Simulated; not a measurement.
# ZrMoC2: what a guessed cell relaxes into, part 4 of 4

Where does this trial cell of ZrMoC2 go when cell and atoms are let free?

DFT PBE, scalar-relativistic, plane waves, PAW. Earlier steps stand in the parts before.

## (7) Relaxing again on a mesh for the new cell

Input file input.yaml:

```yaml
crystal:
  lattice:
    - [3.9161569586, 0.0, 0.0]
    - [-1.9580784793, 3.3914914114, 0.0]
    - [0.0, 0.0, 5.6469878118]
  atoms:
    - { symbol: Zr, position: [0.0, 0.0, 0.0] }
    - { symbol: Mo, position: [0.0, 0.0, 0.5], spin: 3.08 }
    - { symbol: C, position: [0.3333333333, 0.6666666667, 0.0], spin: -0.17 }
    - { symbol: C, position: [0.6666666667, 0.3333333333, 0.0], spin: -0.17 }
basis:
  ecutwfc: 420
kpoints:
  mp_grid: { grid: [12, 12, 8] }
hamiltonian:
  xc: pbe
scf:
  occupations: { method: gaussian, width: 0.1 }
output:
  forces: true
  stress: true
  eigenvalues: true
  populations: true
  write_density: true
  write_potential: true
  elf: true
  volumetric_format: npy
magnetization:
  spin_polarized: true
relax:
  adjacent_minimum: "off"
  f_tol: 0.01
  max_steps: 80
  cell: { stress_tol: 0.05 }
```

Run with:

```sh
dft run input.yaml --threads 1 --pin off --max-ram 2560MiB --backend cpu --events-out ev --progress --plain --runs-dir out
```

The program printed:

```text
Warning: RAYON_NUM_THREADS=1 ignored (pool sized by the plan → 1); use --threads N
Engine: dft, x86_64-unknown-linux-gnu
Pseudopotentials: kind: paw
Pseudopotential: Zr, paw, valence charge 12, recommended cutoff 420 eV (normal), Zr.paw
Pseudopotential: Mo, paw, valence charge 14, recommended cutoff 420 eV (normal), Mo.paw
Pseudopotential: C, paw, valence charge 4, recommended cutoff 420 eV (normal), C.paw
Functional definition: PBE
  parameter kappa = 0.804
  parameter beta = 0.06672455060314922
  exchange = pbe_x(kappa = kappa, mu = beta*pi^2/3)
  correlation = pbe_c(beta = beta)
Crystal: 4 atoms, lattice volume = 75.001 Å³
Basis set: ecut = 420 eV, 1495 PW (Γ), exchange–correlation on 54×54×80 points (8 copies of the dense FFT grid, shifted against one another)
Bands: 23, of which v1, the nominal top of the filled ones, is band 17 counted from 1 (16 counted from 0)
Symmetry: 24 space group operations
Space group: P6/mmm (ITA 191), of the structure as read, at distance tolerance 4.2e-5 Å
Magnetic group: BNS 191.233 (UNI 1463), of the structure as read, at distance tolerance 4.2e-5 Å
k-points: 95 of 1152
Non-local potential: Zr, projectors of the file, l = 0: 3, l = 1: 2, l = 2: 2, l = 3: 2
Non-local potential: Mo, projectors of the file, l = 0: 3, l = 1: 2, l = 2: 2, l = 3: 1
Non-local potential: C, projectors of the file, l = 0: 2, l = 1: 2, l = 2: 1
PAW form: soft (Blöchl's): semilocal exchange-correlation on the pseudo side does not see the compensation charge
PAW one-centre angular grid: Zr, 590 points (default); XC on 64 Gauss nodes
PAW one-centre angular grid: Mo, 590 points (default); XC on 64 Gauss nodes
PAW one-centre angular grid: C, 110 points (default); XC on 64 Gauss nodes
Initial density: superposition of atomic densities (chi_scale 0.1, normalization cell, long waves kept (reshape's long-wave potential 0.03 eV rms))
Starting moments: Σ|m| = 3.42 μB on 3 of 4 sites
Initial wavefunctions: pseudopotential atomic-orbital guess
Functional: x = pbe(κ = 0.804, μ = 0.2195149727645171), c = pbe(β = 0.06672455060314922)
SCF iter   1: F=—  HF=-9629.852034 eV  |F-HF|=—  |Δ(HF+E_count)|=         —  Δρ=6.34e-2 (↑6.34e-2 ↓4.85e-2)  dr2=3.46e1  dr2_m=1.24e-1  M=2.511 μB ∫|m|=2.978 μB  β_m=0.30  ethr=3.10e-3  ⟨swp⟩=4.7  Hψ=16541  notcnv=0
Mixer restart at iter 1: flushing history
preconditioner: auto → Kerker (q_TF=auto, 2.391 Å⁻¹)  [metal: Δε(μ)=0.010 eV  Ē_g=6.018 eV  σ=0.100 eV  W_gap=0.06  n_scr=22 (ndim 8)  ℏωp=18.2 eV  f_vac=0.000  D(μ)=3.64/eV (n_scr^D=34)]
spin=Collinear: Kerker preconditioning applied to the charge; magnetization (m = ρ↑ − ρ↓) channel mixes plain (no charge-response kernel on spin).
SCF iter   2: F=—  HF=-9630.642838 eV  |F-HF|=—  |Δ(HF+E_count)|=   7.91e-1  Δρ=3.31e-2 (↑3.31e-2 ↓3.05e-2)  dr2=1.36e1  dr2_m=1.71e-2  M=2.707 μB ∫|m|=3.112 μB  β_m=0.48  ethr=3.10e-3  ⟨swp⟩=2.5  Hψ=9857  notcnv=0  defer=169
SCF iter   3: F=—  HF=-9630.803932 eV  |F-HF|=—  |Δ(HF+E_count)|=   1.61e-1  Δρ=1.36e-2 (↑1.23e-2 ↓1.36e-2)  dr2=1.71e0  dr2_m=2.58e-2  M=2.843 μB ∫|m|=3.352 μB  β_m=0.61  ethr=3.10e-3  ⟨swp⟩=3.4  Hψ=11014  notcnv=0  defer=165
SCF iter   4: F=—  HF=-9630.555300 eV  |F-HF|=—  |Δ(HF+E_count)|=   2.49e-1  Δρ=1.36e-2 (↑1.36e-2 ↓7.06e-3)  dr2=4.56e-1  dr2_m=1.62e-2  M=2.925 μB ∫|m|=3.570 μB  β_m=0.80  ethr=3.10e-3  ⟨swp⟩=2.3  Hψ=6812  notcnv=0  defer=152
SCF iter   5: F=—  HF=-9630.899221 eV  |F-HF|=—  |Δ(HF+E_count)|=   3.44e-1  Δρ=5.72e-3 (↑5.72e-3 ↓3.28e-3)  dr2=5.17e-2  dr2_m=8.09e-3  M=3.019 μB ∫|m|=3.699 μB  β_m=0.90  ethr=1.34e-3  ⟨swp⟩=2.2  Hψ=7215  notcnv=0  defer=155
SCF iter   6: F=—  HF=-9630.947826 eV  |F-HF|=—  |Δ(HF+E_count)|=         —  Δρ=3.96e-3 (↑3.46e-3 ↓3.96e-3)  dr2=1.53e-2  dr2_m=8.04e-3  M=3.160 μB ∫|m|=4.029 μB  β_m=0.90  ethr=1.52e-4  ⟨swp⟩=2.0  Hψ=7879  notcnv=0  defer=139
Mixer restart at iter 6: flushing history
SCF iter   7: F=—  HF=-9630.947204 eV  |F-HF|=—  |Δ(HF+E_count)|=   6.21e-4  Δρ=1.54e-3 (↑1.46e-3 ↓1.54e-3)  dr2=5.48e-3  dr2_m=1.09e-3  M=3.177 μB ∫|m|=4.113 μB  β_m=0.95  ethr=4.50e-5  ⟨swp⟩=2.0  Hψ=5922  notcnv=0  defer=135
SCF iter   8: F=—  HF=-9630.948533 eV  |F-HF|=—  |Δ(HF+E_count)|=   1.33e-3  Δρ=7.18e-4 (↑7.18e-4 ↓5.21e-4)  dr2=1.11e-3  dr2_m=1.21e-4  M=3.181 μB ∫|m|=4.166 μB  β_m=0.96  ethr=1.61e-5  ⟨swp⟩=2.0  Hψ=6131  notcnv=0  defer=135
SCF iter   9: F=—  HF=-9630.948870 eV  |F-HF|=—  |Δ(HF+E_count)|=   3.37e-4  Δρ=2.58e-4 (↑2.01e-4 ↓2.58e-4)  dr2=1.97e-4  dr2_m=1.28e-5  M=3.184 μB ∫|m|=4.187 μB  β_m=0.98  ethr=3.27e-6  ⟨swp⟩=2.2  Hψ=6830  notcnv=0  defer=135
SCF iter  10: F=—  HF=-9630.949025 eV  |F-HF|=—  |Δ(HF+E_count)|=   1.54e-4  Δρ=1.64e-4 (↑6.69e-5 ↓1.64e-4)  dr2=1.52e-4  dr2_m=3.80e-6  M=3.188 μB ∫|m|=4.199 μB  β_m=0.99  ethr=5.79e-7  ⟨swp⟩=2.1  Hψ=5490  notcnv=0  defer=135
SCF iter  11: F=—  HF=-9630.949051 eV  |F-HF|=—  |Δ(HF+E_count)|=   2.65e-5  Δρ=4.76e-5 (↑3.61e-5 ↓4.76e-5)  dr2=1.08e-5  dr2_m=5.25e-7  M=3.192 μB ∫|m|=4.207 μB  β_m=1.00  ethr=4.46e-7  ⟨swp⟩=2.0  Hψ=5415  notcnv=0  defer=135
SCF iter  12: F=—  HF=-9630.949088 eV  |F-HF|=—  |Δ(HF+E_count)|=   3.64e-5  Δρ=1.91e-5 (↑1.84e-5 ↓1.91e-5)  dr2=9.43e-7  dr2_m=1.47e-7  M=3.193 μB ∫|m|=4.208 μB  β_m=1.00  ethr=3.17e-8  ⟨swp⟩=2.0  Hψ=5610  notcnv=0  defer=135
SCF iter  13: F=—  HF=-9630.949088 eV  |F-HF|=—  |Δ(HF+E_count)|=   2.78e-7  Δρ=8.32e-6 (↑8.32e-6 ↓6.76e-6)  dr2=2.42e-7  dr2_m=2.18e-8  M=3.194 μB ∫|m|=4.208 μB  β_m=1.00  ethr=2.77e-9  ⟨swp⟩=2.0  Hψ=6287  notcnv=0  defer=135
SCF iter  14: F=—  HF=-9630.949088 eV  |F-HF|=—  |Δ(HF+E_count)|=   7.07e-8  Δρ=3.15e-6 (↑3.15e-6 ↓2.95e-6)  dr2=4.20e-8  dr2_m=3.65e-9  M=3.194 μB ∫|m|=4.208 μB  β_m=1.00  ethr=7.13e-10  ⟨swp⟩=2.0  Hψ=5116  notcnv=0  defer=135
SCF iter  15: F=-9630.949088 eV  HF=-9630.949088 eV  |F-HF|=1.58e-8  |Δ(HF+E_count)|=   1.07e-8  Δρ=1.27e-6 (↑1.27e-6 ↓1.17e-6)  dr2=1.73e-8  dr2_m=1.25e-10  M=3.194 μB ∫|m|=4.208 μB  ethr=1.24e-10  ⟨swp⟩=7.8  Hψ=25546  notcnv=0
the search or the solves at the SCF's close seem to have found levels that the self-consistency loop had missed (the run counts 4). By its estimate they hold under 1e-12 electrons; where the run keeps them, the occupations were computed again with them
SCF 1 converged in 15 iterations: F = -9630.949088 eV  dr2 = 1.73e-8
relax step   1: F+E_penalty+E_count = -9630.94908789 eV  Δ(F+E_penalty+E_count) = +0.000e0 eV  max|allowed force component| = 5.921e-16 eV/Å  Δτ_max = 0.0000 Å  P = +0.019 GPa  Ω = 75.001 Å³  (15 SCF iters, dr2 threshold 1.00e-7 eV, accepted)
[... 17 lines left out ...]
relax step   2: F+E_penalty+E_count = -9630.94926487 eV  Δ(F+E_penalty+E_count) = -1.770e-4 eV  max|allowed force component| = 5.921e-16 eV/Å  Δτ_max = 0.0000 Å  P = -0.006 GPa  Ω = 74.960 Å³  energy of the carried Pulay correction = +3.134e-5 eV  (8 SCF iters, dr2 threshold 1.01e-7 eV, accepted)
[... 12 lines left out ...]
relax step   3: F+E_penalty+E_count = -9630.94944990 eV  Δ(F+E_penalty+E_count) = -1.850e-4 eV  max|allowed force component| = 7.957e-16 eV/Å  Δτ_max = 0.0000 Å  P = +0.030 GPa  Ω = 74.828 Å³  energy of the carried Pulay correction = +1.409e-4 eV  (8 SCF iters, dr2 threshold 4.00e-8 eV, accepted)
[... 12 lines left out ...]
relax step   4: F+E_penalty+E_count = -9630.94932069 eV  Δ(F+E_penalty+E_count) = +1.292e-4 eV  max|allowed force component| = 4.441e-16 eV/Å  Δτ_max = 0.0000 Å  P = +0.028 GPa  Ω = 74.828 Å³  stress off target by 3.76e-2 GPa  SCF on the basis re-selected at this cell (its energy is not comparable with the rows above)  (8 SCF iters)
basis re-selected at this cell: Δ(F+E_penalty+E_count) = +1.292e-4 eV, ΔP = -0.002 GPa vs the last step (what re-selecting the basis moved, of the pressure what is left beyond the Pulay correction that the steps carried, after the strain that the cell walked since its last selection, with what the two solves' SCF thresholds leave and, on support functions, any second-order correction that the steps lacked; it is no measure of the basis error at this ecutwfc). This SCF's stress stands 3.76e-2 GPa from its target on what of the cell is left free (relax.cell.stress_tol is 5.00e-2 GPa) and its largest allowed force component is 4.44e-16 eV/Å (relax.f_tol is 1.00e-2 eV/Å): within both
SCF converged after 8 iterations
Magnetization: 3.1626 μB (18.5813 up, 15.4187 down)
Absolute magnetization: 4.1917 μB (∫|ρ↑−ρ↓|, with the PAW one-centre terms)
Spin contamination: 0.5016 ħ² per cell (⟨S²⟩ above its minimum at these occupations)
Per-site moments (μB) at R_I (Å): [(-0.07258344610784864, 0.9333669596930224), (2.7461863398100728, 1.1602401602463024), (-0.15676983845697465, 0.9333669596930224), (-0.15676983845697465, 0.9333669596930224)]
Free energy (F): -9630.949321 eV
Harris-Foulkes:  -9630.949321 eV  (|F-HF|=7.28e-12)
Internal energy: -9630.928123 eV  (E = F + TS)
E sigma→0 (E₀):  -9630.938722 eV
Entropy (-TS):   -0.021197 eV (-5.299 meV/atom)
Fermi energy:    9.417360 eV
--- Per-component energies (eV) ---
  E_band       = -329.655207
  E_kinetic    = 937.549842
  E_local      = -2389.171216  (includes V_loc(G=0)·N_el)
  E_nonlocal   = 284.931504
  E_hartree    = 802.013127
  E_xc         = -434.694632
  E_vxc        = -530.082382  (∫ρ·V_xc dr)
  E_paw        = -6353.214713  (= ΣΔE_a)
  E_vpaw       = -236.909268  (= ΣTr[D̂ρ^β])
  E_aug_tail   = 0.000058  (compensation charges beyond the density's cutoff)
  E_ewald      = -2478.342095
  E_smearing   = -0.021197  (= −TS)
  E_closure    = -0.000000  (closes the sum)
  Σ components = -9630.949321   (vs F -9630.949321, Δ=0.00e0)
--- Forces (eV/Å), atoms counted from 1 ---
  atom   1  Zr    -0.00000000     0.00000000     0.00000000
  atom   2  Mo     0.00000000     0.00000000     0.00000000
  atom   3  C     -0.00000000     0.00000000     0.00000000
  atom   4  C      0.00000000    -0.00000000     0.00000000
  max |Σ_I F_I| component: 1.48e-16 eV/Å
--- Stress (GPa, compression-positive) ---
        0.037600       0.000000       0.000000
        0.000000       0.037600       0.000000
        0.000000       0.000000       0.008805
  P = ⅓ Tr σ = 0.0280 GPa (0.280 kbar)
--- Band table (eV; the first three rows and the last of 190) ---
  k-point 0 ↑: bands = ["-52.1166", "-38.6027", "-26.3831", "-26.3831", "-26.2213", "-16.8074", "-16.7185", "-16.7185", "-2.8605", "3.8582", "4.3388", "4.3388", "5.9304", "6.4037", "7.0521", "8.1307", "8.1307", "8.2555", "8.2555", "11.5605", "12.3291", "12.3291", "12.8831"]
  k-point 1 ↑: bands = ["-52.1166", "-38.6030", "-26.3831", "-26.3831", "-26.2185", "-16.8158", "-16.7186", "-16.7186", "-2.8560", "3.8590", "4.3420", "4.3420", "5.5894", "6.8474", "7.1845", "8.1859", "8.1859", "8.2449", "8.2449", "11.5498", "12.2837", "12.2837", "12.7545"]
  k-point 2 ↑: bands = ["-52.1165", "-38.6036", "-26.3831", "-26.3831", "-26.2115", "-16.8359", "-16.7190", "-16.7190", "-2.8452", "3.8607", "4.3497", "4.3497", "5.2056", "7.4011", "7.6848", "8.2194", "8.2194", "8.3316", "8.3316", "11.5232", "12.0615", "12.0615", "12.5716"]
  k-point 94 ↓: bands = ["-50.1997", "-38.6628", "-24.3327", "-24.1323", "-24.1323", "-16.9886", "-16.9886", "-16.9196", "-0.2072", "-0.2072", "4.4207", "6.7968", "6.7968", "8.9924", "8.9924", "10.0099", "10.4772", "10.4772", "10.6904", "10.8758", "10.8758", "12.6717", "13.3576"]
--- Relaxed structure (3 steps of the walk, 3 accepted, 1 SCFs on fresh bases) ---
  F+E_penalty+E_count = -9630.94932069 eV   max|allowed force component| = 4.441e-16 eV/Å   (the final SCF, on the basis selected at the relaxed cell)
  cell:  # Å, volume = 74.8278 Å³
    - [3.9191248395015936, 1.490379181776548e-35, 0.0]
    - [-1.9595624197507968, 3.3940616716109915, 0.0]
    - [0.0, 0.0, 5.62540683755783]
  atoms:
    - { symbol: Zr, position: [-2.5638622251683325e-34, -2.8327007399079985e-34, 0.0] }
    - { symbol: Mo, position: [3.3172585193260355e-35, -3.5987351869308875e-34, 0.49999999999999994] }
    - { symbol: C, position: [0.3333333333333332, 0.6666666666666665, 0.0] }
    - { symbol: C, position: [0.6666666666666666, 0.3333333333333332, 0.0] }
--- Löwdin populations: 4 sites ---
  site symbol       q [e]    m [muB]
     0     Zr     11.4730    -0.1472
     1     Mo     13.7097     3.6867
     2      C      4.3568    -0.2036
     3      C      4.3568    -0.2036
  spilling = 0.003047 (of n_electrons = 34.000000)
```

Wall time 94 s (1 thread of Intel Xeon Platinum 8259CL at 2.50GHz (Skylake/Cascade Lake), shared host); peak memory 0.63 GiB.

The steps of the relaxation:

```csv
step,E - E(step 1) (eV/cell),largest force component (eV/Å),pressure (GPa),volume (Å³)
1,0.0000,0.0000,0.02,75.00
2,-0.0002,0.0000,-0.01,74.96
3,-0.0004,0.0000,0.03,74.83
4,-0.0002,0.0000,0.03,74.83
```

Step 1 is the start. Step 4 repeats the geometry before it on a plane-wave basis chosen anew for that cell, so its energy need not be comparable with the rows above.

|  | before | after | change |
| --- | --- | --- | --- |
| a (Å) | 3.916 | 3.919 | +0.1 % |
| b (Å) | 3.916 | 3.919 | +0.1 % |
| c (Å) | 5.647 | 5.625 | -0.4 % |
| volume (Å³/atom) | 18.75 | 18.71 | -0.2 % |
| shortest distance (Å) | 2.261 | 2.263 | +0.1 % |
| space group (0.01 Å) | P6/mmm | P6/mmm | same |

The run keeps the 24 symmetry operations of the start, so it could not have lowered the symmetry.

Site by site:

```
atom  moment in the atom's sphere (μB)  Löwdin electrons
 Zr1                             -0.07             11.47
 Mo2                              2.75             13.71
  C3                             -0.16              4.36
  C4                             -0.16              4.36
```

Density in a lattice plane of the grid's cell (edges 3.92 and 3.92 Å, at 0.000 of the third edge), which holds Zr and C.

Values in e/Å³, 12 rows by 12 columns:
```
3.95 3.23 1.31 0.46 0.48 0.58 0.58 0.46 0.47 1.18 3.30 4.08
2.71 1.31 0.59 0.65 1.01 1.17 0.99 0.64 0.55 1.18 2.63 3.30
0.70 0.46 0.65 1.26 1.65 1.65 1.26 0.65 0.46 0.70 1.18 1.18
0.35 0.48 1.01 1.65 1.57 1.61 0.99 0.48 0.36 0.46 0.55 0.47
0.37 0.58 1.17 1.65 1.61 1.19 0.58 0.39 0.48 0.65 0.64 0.46
0.40 0.58 0.99 1.26 0.99 0.58 0.41 0.58 0.99 1.26 0.99 0.58
0.37 0.46 0.64 0.65 0.48 0.39 0.58 1.19 1.61 1.65 1.17 0.58
0.35 0.47 0.55 0.46 0.36 0.48 0.99 1.61 1.57 1.65 1.01 0.48
0.70 1.18 1.18 0.70 0.46 0.65 1.26 1.65 1.65 1.26 0.65 0.46
2.71 3.30 2.63 1.18 0.55 0.64 0.99 1.17 1.01 0.65 0.59 1.31
3.95 4.08 3.30 1.18 0.47 0.46 0.58 0.58 0.48 0.46 1.31 3.23
2.70 3.95 2.71 0.70 0.35 0.37 0.40 0.37 0.35 0.70 2.71 3.95
```
Columns run along the first of these edges and rows up along the second, over one cell in 12 and 12 even steps from the bottom left corner. Atoms in the plane (fractional): Zr at (1.00, 1.00), C at (0.33, 0.67), C at (0.67, 0.33).

ELF in the same plane.

Ten even steps from '0' (0.00) to '9' (0.82):
```
258985223456654322589852
799853357888886433799876
997534689999997534799999
864347999889998533589999
322579986568997522356765
124799841248997421233322
236898511369985322333322
357997534689864446777654
457998888998645689999875
457999999975457999999975
457899998654689988889975
345677764446898643579975
222333322358996311589863
122333212479984214899742
356765322579986568997522
899998533589998899974346
999999743579999998643579
767899733468888875335899
225898522345665432258985
016897322344444322379861
```
Columns run along the first of these edges and rows up along the second, over one cell in 24 and 20 even steps from the bottom left corner. Atoms in the plane (fractional): Zr at (1.00, 1.00), C at (0.33, 0.67), C at (0.67, 0.33).

Both are smooth fields of the valence electrons: close to the nuclei they are not physical.

Spin density (up less down) in a lattice plane of the grid's cell (edges 3.92 and 3.92 Å, at 0.000 of the third edge), which holds Zr and C.

Ten even steps from '0' (-0.11 e/Å³) to '9' (0.00 e/Å³):
```
776678899999999998876677
666778888888888888776677
677788777777777888776666
788887654444567788877767
888876432123467888887778
998864200013578999888889
998764100025789999888889
999764101357899998777889
999764224578999987667899
999865456899999865456899
999876678999987542246799
998877789999875310146799
998888899998752000146789
998888899987531000246889
887778888876432123467888
776777888776544445678888
666667788877777777788777
677667788888888888887766
777667889999999999887667
877677899999999999877677
```
Columns run along the first of these edges and rows up along the second, over one cell in 24 and 20 even steps from the bottom left corner. Atoms in the plane (fractional): Zr at (1.00, 1.00), C at (0.33, 0.67), C at (0.67, 0.33).

Outside the cores ELF peaks at 0.82 in the shell around C, 0.7 Å from C.

## (8) Results

This closing draws on all 4 parts. Changes of volume or cell count from the first structure of part 1.

| quantity | value |
| --- | --- |
| symmetry at the end (tolerance 0.05 Å) | space group P6/mmm (No. 191) |
| conventional cell | a = 3.919 Å, b = 3.919 Å, c = 5.625 Å, α = 90.00°, β = 90.00°, γ = 120.00° |
| volume | 18.71 Å³/atom |
| energy over the elements | +2.70 eV/atom |
| gap on the mesh | none (metal) |
| total moment | 3.16 μB/cell |

In words: The space group P6/mmm (No. 191) is kept, and the volume per atom grows by 1.7 % from the first guess. With a positive formation energy it can't be a ground state. No finished test with a distortion of lower symmetry is shown, so the end may be a saddle point. Other magnetic orders were not searched.
